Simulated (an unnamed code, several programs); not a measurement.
RbCaBr3 built on the cubic perovskite prototype, relaxed with r2SCAN in the unnamed code (plane waves, PAW): space group Pm-3m (No. 221), cubic; conventional cell a = 5.675 Å, 36.55 Å³ an atom. Around Rb lie 12 Br at 4.01 Å; around Ca lie 6 Br at 2.84 Å; around Br lie 2 Ca at 2.84 Å and 4 Rb at 4.01 Å. The cell was then scaled with its shape and fractional coordinates held. (Calculated; spin-unpolarised; the phase may be known or hypothetical.)

```
V (Å³/atom)  E (meV/atom)
     34.354         10.44
     35.450          2.51
     36.547          0.00
     38.740          8.00
```

Q: Pass a cubic E = c₀ + c₁u + c₂u² + c₃u³, with u = V − 36.273 Å³, through these points.

A: c₀ = 0.16, c₁ = -1.135, c₂ = 2.002, c₃ = -0.1030 (meV and Å³).

Q: Where is the minimum, and what bulk modulus follows?

A: dE/du = 0 at u = +0.290, so V₀ = 36.56 Å³. B = V₀ d²E/dV² = 36.56 × (2c₂ + 6c₃u) = 36.56 × 3.824 = 140 meV/Å³, and 1 meV/Å³ is 0.16022 GPa: 22 GPa. A third-order Birch-Murnaghan fit to all five points gives 36.57 Å³ and 22 GPa.

Q: Predict the energy and the pressure at the withheld volume, 37.643 Å³.

A: With u = +1.370: E ≈ 2.10 meV and P = −dE/dV ≈ -0.60 GPa. The run gives 2.06 meV and, from its stress, -0.60 GPa.

Cost: 5 of the runs behind this (r2SCAN single point; inputs of 5 atoms) took 6.4 to 8.9 s of wall time each (median 8.2 s), on 2 threads of Intel Xeon Platinum 8175M (Skylake/Cascade Lake). The hosts were shared, so the times are rough. The unnamed code was a development build.
